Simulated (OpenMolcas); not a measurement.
**InPH6 (SMILES [PH3+][InH3-]): a chain of runs**

Wanted: the energy (HF/ANO-R0), then the energy (CASSCF(2,2)/ANO-R1), then an energy scan (CASPT2(2,2)/ANO-R1), then the energy along one coordinate (SC-NEVPT2(2,2)/ANO-R1), then an energy scan (MC-PDFT[tPBE](2,2)/ANO-R1) of InPH6. 

The calculation is run with OpenMolcas 26.06.

## 1. Starting point

InPH6: 8 atoms, total charge 0, spin state singlet. SMILES: `[PH3+][InH3-]`. The coordinates come from a PBE0-D4/def2-TZVP relaxation.

Bond lengths: P1–In2 2.782 Å, P1–H3 1.411 Å, P1–H4 1.411 Å, P1–H5 1.411 Å, In2–H6 1.731 Å, In2–H7 1.731 Å, In2–H8 1.731 Å. Some angles: P1–In2–H6 95.3°, P1–In2–H7 95.1°, P1–In2–H8 95.2°, In2–P1–H3 119.8°, In2–P1–H4 119.6°, In2–P1–H5 119.7°, H6–In2–H7 119.2°, H6–In2–H8 119.2°, H7–In2–H8 119.2°, H3–P1–H4 97.6°.

## 2. A single-point energy at HF/ANO-R0 (sfX2C) (run 1)

File struct.xyz:

```xyz
8

P     -0.593300     0.062600    -1.026600
In     0.822000    -0.099900     1.362800
H     -1.997500    -0.077200    -1.021800
H     -0.318900    -0.855700    -2.062100
H     -0.526800     1.240500    -1.800800
H      0.023300     1.240800     2.111900
H      2.376100     0.140700     0.638900
H      0.307400    -1.708800     1.741800
```

File step1.input:

```
* H6InP Hartree-Fock
&GATEWAY
COORD
struct.xyz
BASIS
ANO-R0
GROUP
NoSym
&SEWARD
&SCF
PRORBITALS
0
&LOCALISATION
OCCUPIED
FREEZE
PIPEK-MEZEY
&LOCALISATION
FILEORB
$Project.LocOrb
VIRTUAL
PIPEK-MEZEY
```

On the command line:

```
$ export MOLCAS_MEM=1860
$ pymolcas step1.input > step1.log
```

The log of the run, cut to the lines that bear on the results:

```text
--- Start Module: gateway ---
[...]
--- Stop Module: gateway /rc=_RC_ALL_IS_WELL_ ---
[...]
      Basis functions           42
[...]
       Convergence after   9 Iterations
[...]
::    Total SCF energy                              -6222.7907881106
[...]
      Total spin, S                                     0.0000000000
[...]
      Total electronic charge=   70.000000
      Total            charge=   -0.000000
[...]
      Dipole Moment (debye):
      Origin of the operator (angstrom)=    0.4998   -0.0629    0.8188
                   X= -2.8185E+00               Y=  3.2215E-01               Z= -4.7565E+00           Total=  5.5382E+00
      Quadrupole Moment (debye*angstrom):
[...]
--- Start Module: localisation ---
[...]
--- Stop Module: localisation /rc=_RC_ALL_IS_WELL_ ---
--- Start Module: localisation ---
[...]
--- Stop Module: localisation /rc=_RC_ALL_IS_WELL_ ---
[...]
```

Wall time 3.6 s (1 thread of Intel Xeon 6975P-C (Granite Rapids), shared host); peak memory 0.38 GiB.

## 3. The energy at CASSCF(2,2)/ANO-R1 (sfX2C, RICD fitting) (run 2)

struct.xyz is that of step 2.

File step2.input:

```
&GATEWAY
 Coord
 struct.xyz
 Basis
 ANO-R0
 Group
 NoSym

&SEWARD

&RASSCF
 FileOrb
 $CurrDir/step1.LocOrb
 Alter
 1
 1 33 35
 Spin
 1
 Nactel
 2 0 0
 Inactive
 34
 Ras2
 2
 OrbListing
 Nothing
>>> COPY $Project.RunFile RUNFIL1
>>> COPY $Project.RasOrb INPORB

&GATEWAY
 Coord
 struct.xyz
 Basis
 ANO-R1
 Group
 NoSym
 RICD

&SEWARD
>>> COPY $Project.RunFile RUNFIL2

&EXPBAS

&RASSCF
 FileOrb
 $Project.ExpOrb
 Spin
 1
 Nactel
 2 0 0
 Inactive
 34
 Ras2
 2
 OrbListing
 Nothing
```

On the command line:

```
$ export MOLCAS_MEM=1860
$ pymolcas step2.input > step2.log
```

The log of the run, cut to the lines that bear on the results:

```text
--- Start Module: gateway ---
[...]
      Basis functions           42
[...]
      Number of active orbitals                  2
[...]
      Spin quantum number                      0.0
[...]
      Active orbitals                            2
[...]
      Number of CSFs                             3
[...]
      Number of root(s) required                 1
[...]
      Convergence after 15 iterations
[...]
      printout of CI-coefficients larger than  0.05 for root  1
      energy=   -6222.793928
      conf/sym  11     Coeff  Weight
             1  20   0.99795 0.99591
             3  02  -0.06395 0.00409
      Natural orbitals and occupation numbers for root  1
      sym 1:   1.991821   0.008179
      ************************************************************************************************************************
      *                                                    Final results                                                     *
[...]
::    RASSCF root number  1 Total energy:  -6222.79392837
[...]
      Basis functions           91
[...]
      Convergence after 27 iterations
[...]
::    RASSCF root number  1 Total energy:  -6223.31962072
[...]
      Total electronic charge=   70.000000
      Total            charge=   -0.000000
[...]
```

Run time: 17 s. Hardware: 1 thread of Intel Xeon 6975P-C (Granite Rapids), shared host; peak memory 0.38 GiB.

## 4. The energy along one coordinate at CASPT2(2,2)/ANO-R1 (sfX2C, RICD fitting, ipea shift 0.25 Eh, pt2 variant SS) (run 3)

File step3.inp:

```
>>> COPY $CurrDir/step2.RasOrb $Project.RasOrb
>>> ForEach K in (1, 2, 3, 4, 5, 6, 7, 8, 9)
&gateway
coord = $CurrDir/point$K.xyz
basis = ANO-R1
group = NoSym
ricd
&seward
&rasscf
fileorb = $Project.RasOrb
spin = 1
nactel = 2 0 0
inactive = 34
ras2 = 2
orblisting = Nothing
&caspt2
imaginary = 0.2
frozen = 23
>>> EndDo
```

On the command line:

```
$ export MOLCAS_MEM=1860
$ pymolcas step3.inp > step3.log
```

The log of the run:

```text
--- Start Module: gateway ---

                                              &GATEWAY

                       available to each process: 1.9 GB of memory, 1 thread

++    Symmetry information:
      ---------------------

                    Character Table for C1

                             E
                    a        1  x, y, xy, Rz, z, xz, Ry, yz, Rx, I
--

++    Basis set information:
      ----------------------

      Basis set label: P.ANO-R...4S3P1D.

      Electronic valence basis set:
      ------------------
      Associated Effective Charge  15.000000 au
      Associated Actual Charge     15.000000 au
      Nuclear Model: Finite nucleus - Gaussian distribution
        Gaussian exponent, Xi/bohr**(-2):  4.11175E+08

      Shell  nPrim  nBasis  Cartesian Spherical Contaminant
         s      16       4        X
         p      11       3        X
         d       7       1                 X

      Basis set label: IN.ANO-R...6S5P3D1F.

      Electronic valence basis set:
      ------------------
      Associated Effective Charge  49.000000 au
      Associated Actual Charge     49.000000 au
      Nuclear Model: Finite nucleus - Gaussian distribution
        Gaussian exponent, Xi/bohr**(-2):  1.95486E+08

      Shell  nPrim  nBasis  Cartesian Spherical Contaminant
         s      23       6        X
         p      18       5        X
         d      12       3                 X
         f       6       1                 X

      Basis set label: H.ANO-R...2S1P.

      Electronic valence basis set:
      ------------------
      Associated Effective Charge   1.000000 au
      Associated Actual Charge      1.000000 au
      Nuclear Model: Finite nucleus - Gaussian distribution
        Gaussian exponent, Xi/bohr**(-2):  2.12482E+09

      Shell  nPrim  nBasis  Cartesian Spherical Contaminant
         s       7       2        X
         p       4       1        X
--

++    Molecular structure info:
      -------------------------

                    ************************************************
                    **** Cartesian Coordinates / bohr, angstrom ****
                    ************************************************

     Center  Label                x              y              z                     x              y              z
        1      P1              -0.854041       0.087625      -1.489000             -0.451939       0.046369      -0.787945
        2      IN2              1.553355      -0.188784       2.575319              0.822000      -0.099900       1.362800
        3      H3              -3.507594      -0.176559      -1.479930             -1.856139      -0.093431      -0.783145
[... 4 lines of this table left out ...]
        8      H8               0.580902      -3.229164       3.291525              0.307400      -1.708800       1.741800

                    ***************************************
                    *    InterNuclear Distances / bohr    *
                    ***************************************

               1 P1            2 IN2           3 H3            4 H4            5 H5            6 H6
    1 P1       0.000000
    2 IN2      4.731875        0.000000
    3 H3       2.666687        6.485244        0.000000
    4 H4       2.666343        6.476901        4.011379        0.000000
    5 H5       2.666628        6.482239        4.011445        4.011188        0.000000
    6 H6       5.994222        3.271219        6.992944        8.449191        6.985842        0.000000
    7 H7       5.988551        3.271545        8.448762        6.971434        6.980439        5.642539
    8 H8       5.992793        3.271472        6.985770        6.980866        8.450895        5.643238

               7 H7            8 H8
    7 H7       0.000000
    8 H8       5.642837        0.000000

                    *******************************************
                    *    InterNuclear Distances / angstrom    *
                    *******************************************

               1 P1            2 IN2           3 H3            4 H4            5 H5            6 H6
    1 P1       0.000000
    2 IN2      2.504001        0.000000
    3 H3       1.411150        3.431844        0.000000
    4 H4       1.410968        3.427429        2.122730        0.000000
    5 H5       1.411119        3.430253        2.122765        2.122629        0.000000
    6 H6       3.172005        1.731054        3.700507        4.471119        3.696748        0.000000
    7 H7       3.169005        1.731227        4.470892        3.689124        3.693889        2.985903
    8 H8       3.171250        1.731188        3.696710        3.694115        4.472021        2.986273

               7 H7            8 H8
    7 H7       0.000000
    8 H8       2.986061        0.000000

                    **************************************
                    *    Valence Bond Angles / degree    *
                    **************************************
                          Atom centers                 Phi
                      3 H3       1 P1       4 H4        97.56
                      3 H3       1 P1       5 H5        97.55
                      4 H4       1 P1       5 H5        97.55
--

            Nuclear Potential Energy            249.82406990 au

--- Stop Module: gateway /rc=_RC_ALL_IS_WELL_ ---
--- Module gateway spent 5 seconds ---

--- Start Module: seward ---

                                              &SEWARD

                       available to each process: 1.9 GB of memory, 1 thread

[... 127 lines left out ...]
      Convergence after 12 iterations
[... 12 lines left out ...]
      conf/sym  11     Coeff  Weight
[... 13 lines left out ...]
      RASSCF energy for state  1                  -6223.30820968
[... 42 lines left out ...]
      Dipole Moment (debye):
[... 126 lines left out ...]
      Imaginary shift                            0.20
[... 50 lines left out ...]
      Total energy:           -6223.8696109912
[... 278 lines left out ...]
                                         RASSCF iterations: Energy and convergence statistics
[... 22 lines left out ...]
      energy=   -6223.319623
[... 10 lines left out ...]
++    Final optimization conditions:
[... 17 lines left out ...]
      Von Neumann Entropy (Root   1) =  0.01343
[... 113 lines left out ...]
 ###    WARNING: User changed nr of frozen orbitals.                         ###
[... 88 lines left out ...]
      Reference energy:       -6223.3196229291
[... 217 lines left out ...]
      Nuclear repulsion energy =  217.47183505
[... 90 lines left out ...]
      printout of CI-coefficients larger than  0.05 for root  1
[... 8 lines left out ...]
      *                                                    Final results                                                     *
[... 19 lines left out ...]
::    RASSCF root number  1 Total energy:  -6223.32038923
[... 102 lines left out ...]
      Spin density orbitals for root   1 are written to the SPDORB.1 file
[... 98 lines left out ...]
  FINAL CASPT2 RESULT:
[... 30 lines left out ...]
::    CASPT2 Root  1     Total energy:  -6223.87500315
[... 275 lines left out ...]
      Note: transformation to natural orbitals
[... 7 lines left out ...]
      Natural orbitals and occupation numbers for root  1
[... 20 lines left out ...]
      Final state energy(ies):
[... 103 lines left out ...]
      Natural orbitals for root   1 are written to the RASORB.1 file
[... 72 lines left out ...]
 Compute H0 matrices for state    1
[... 34 lines left out ...]
      Reference weight:           0.86196
[... 290 lines left out ...]
      Convergence after 12 iterations
[... 12 lines left out ...]
      conf/sym  11     Coeff  Weight
[... 13 lines left out ...]
      RASSCF energy for state  1                  -6223.31175481
[... 42 lines left out ...]
      Dipole Moment (debye):
[... 127 lines left out ...]
      Imaginary shift                            0.20
[... 50 lines left out ...]
      Total energy:           -6223.8623615704
[... 283 lines left out ...]
                                         RASSCF iterations: Energy and convergence statistics
[... 22 lines left out ...]
      energy=   -6223.308487
[... 10 lines left out ...]
++    Final optimization conditions:
[... 17 lines left out ...]
      Von Neumann Entropy (Root   1) =  0.01377
[... 114 lines left out ...]
 ###    WARNING: User changed nr of frozen orbitals.                         ###
[... 88 lines left out ...]
      Reference energy:       -6223.3084872272
[... 218 lines left out ...]
      Nuclear repulsion energy =  149.87325488
[... 90 lines left out ...]
      printout of CI-coefficients larger than  0.05 for root  1
[... 8 lines left out ...]
      *                                                    Final results                                                     *
[... 19 lines left out ...]
::    RASSCF root number  1 Total energy:  -6223.30683139
[... 103 lines left out ...]
      Spin density orbitals for root   1 are written to the SPDORB.1 file
[... 98 lines left out ...]
  FINAL CASPT2 RESULT:
[... 30 lines left out ...]
::    CASPT2 Root  1     Total energy:  -6223.85620041
[... 277 lines left out ...]
      Note: transformation to natural orbitals
[... 7 lines left out ...]
      Natural orbitals and occupation numbers for root  1
[... 20 lines left out ...]
      Final state energy(ies):
[... 104 lines left out ...]
      Natural orbitals for root   1 are written to the RASORB.1 file
[... 72 lines left out ...]
 Compute H0 matrices for state    1
[... 34 lines left out ...]
      Reference weight:           0.86279
[... 291 lines left out ...]
      Convergence after  6 iterations
[... 12 lines left out ...]
      conf/sym  11     Coeff  Weight
[... 13 lines left out ...]
      RASSCF energy for state  1                  -6223.30556746
[... 42 lines left out ...]
      Dipole Moment (debye):
[... 56 lines left out ...]
      NBO located      1.000 non-bonded electrons on atom IN2
      NBO located      1.000 non-bonded electrons on atom IN2
      NBO located      1.000 non-bonded electrons on atom IN2
      NBO located      1.000 non-bonded electrons on atom IN2
      NBO located      1.000 non-bonded electrons on atom IN2
      NBO located      1.000 non-bonded electrons on atom IN2
      NBO located      1.000 non-bonded electrons on atom IN2
      NBO located      1.000 non-bonded electrons on atom IN2
      NBO located      1.000 non-bonded electrons on atom IN2
      NBO located      1.000 non-bonded electrons on atom IN2
      The remaining    6.848 electrons are to be considered as diffuse
--

--

      Average orbitals are written to the RASORB file
      Natural orbitals for root   1 are written to the RASORB.1 file
      Spin density orbitals for root   1 are written to the SPDORB.1 file

--- Stop Module: rasscf /rc=_RC_ALL_IS_WELL_ ---
--- Module rasscf spent 1 second ---

--- Start Module: caspt2 ---

                                              &CASPT2

                       available to each process: 1.9 GB of memory, 1 thread

 ###############################################################################
 ###    WARNING: User changed nr of frozen orbitals.                         ###
 ###############################################################################

++    Wave function specifications:
      -----------------------------

      Number of closed shell electrons          22
      Number of electrons in active shells       2
      Max number of holes in RAS1 space          0
      Max number of electrons in RAS3 space      0
      Number of inactive orbitals               11
      Number of active orbitals                  2
      Number of secondary orbitals              55
      Spin quantum number                      0.0
      State symmetry                             1
      Number of CSFs                             3
      Number of CASSCF root(s) available         1
      CASPT2 state passed to geometry opt.       1
      A file JOBMIX will be created
      This is a CASSCF or RASSCF reference function
--

++    Orbital specifications:
      -----------------------

      Symmetry species                           1
                                                 a
      Frozen orbitals                           23
      Inactive orbitals                         11
      Active orbitals                            2
      Secondary orbitals                        55
      Deleted orbitals                           0
      Number of basis functions                 91
--

++    CASPT2 specifications:
      ----------------------

      Type of calculation                        SS-CASPT2
      Fock operator                              state-specific
      IPEA shift                                 0.25
      Real shift                                 0.00
      Imaginary shift                            0.20
      The input orbitals will be transformed to quasi-canonical
--

--------------------------------------------------------------------------------
 Estimated memory requirements:
  POLY3 :                   250070
  RHS:                      471776
  SIGMA :                   453280
  PRPCTL:                        0
 Available workspace:    232486926

++ CASPT2 computation for group   1

********************************************************************************
 Multi-State initialization phase begins for group   1
--------------------------------------------------------------------------------
********************************************************************************
 Compute H0 matrices for state    1
--------------------------------------------------------------------------------
--------------------------------------------------------------------------------
 H0 matrices have been computed.

********************************************************************************
  CASPT2 EQUATION SOLUTION
--------------------------------------------------------------------------------

  Total nr of CASPT2 parameters:
   Before reduction:      274901
   After  reduction:      267399

 Variance of |WF0>:       2.4402985173

 The contributions to the second order correlation energy in atomic units.
-----------------------------------------------------------------------------------------------------------------------------
  IT.      VJTU        VJTI        ATVX        AIVX        VJAI        BVAT        BJAT        BJAI        TOTAL       RNORM
-----------------------------------------------------------------------------------------------------------------------------
   1     0.000000   -0.000834    0.000000   -0.034912   -0.013622   -0.006905   -0.065451   -0.423496   -0.545220    0.013822
   2     0.000000   -0.000876    0.000000   -0.035485   -0.013742   -0.006946   -0.065471   -0.424026   -0.546547    0.003377
   3     0.000000   -0.000874    0.000000   -0.035513   -0.013767   -0.006948   -0.065507   -0.424065   -0.546675    0.000812
   4     0.000000   -0.000873    0.000000   -0.035482   -0.013758   -0.006948   -0.065506   -0.424043   -0.546609    0.000113
   5     0.000000   -0.000873    0.000000   -0.035481   -0.013757   -0.006948   -0.065505   -0.424041   -0.546605    0.000019
   6     0.000000   -0.000873    0.000000   -0.035481   -0.013758   -0.006948   -0.065505   -0.424042   -0.546606    0.000003
-----------------------------------------------------------------------------------------------------------------------------

  FINAL CASPT2 RESULT:

      Reference energy:       -6223.3055674620
      E2 (Non-variational):      -0.5466063868
      Shift correction:          -0.0025291217
      E2 (Variational):          -0.5491355084
      Total energy:           -6223.8547029705
      Residual norm:              0.0000004485
      Reference weight:           0.86277

      Contributions to the CASPT2 correlation energy
      Active & Virtual Only:         -0.0069475735
      One Inactive Excited:          -0.1009861602
      Two Inactive Excited:          -0.4386726530

++ Denominators, etc.
--------------------------------------------------------------------------------------------------------------
 Report on small energy denominators, large coefficients, and large energy contributions.
CASE  SYMM ACTIVE-MIX  NON-ACTIVE INDICES          DENOMINATOR     RHS VALUE       COEFFICIENT     CONTRIBUTION
AIVX     1  Mu1.0002  In1.024 Se1.082               6.01859203     -0.20271448      0.03288613     -0.00666649
AIVX     1  Mu1.0002  In1.025 Se1.083               6.01861444     -0.20270628      0.03288467     -0.00666593
BJAIP    1  Se1.044 In1.030 Se1.044 In1.030         1.44632120      0.04305049     -0.02920702     -0.00125738
[... 18 lines of this table left out ...]
BJAIM    1  Se1.050 In1.031 Se1.051 In1.034         1.84379836      0.04963424     -0.02660649     -0.00132059
--

   (Skipping property calculation,
    use PROP keyword to activate)
--

  Total CASPT2 energies:
::    CASPT2 Root  1     Total energy:  -6223.85470297

  A NEW JOBIPH FILE NAMED 'JOBMIX' IS PREPARED.
********************************************************************************
--- Stop Module: caspt2 /rc=_RC_ALL_IS_WELL_ ---

>>> END FOREACH

.##################.
.# Happy landing! #.
.##################.

    Timing: Wall=99.29 User=90.59 System=8.56
```

It took 100 s on 1 thread of Intel Xeon 6975P-C (Granite Rapids), shared host; peak memory 0.28 GiB.

The scan, from its lowest point:

```
In2–P1 (Å)  energy (kJ/mol)
     2.504             19.1
     2.782              0.0
     3.060              4.9
     3.477             21.3
     4.034             38.1
     4.729             48.9
     5.564             54.3
     6.676             57.1
     8.346             58.2
```

[end of part 1 of 3]
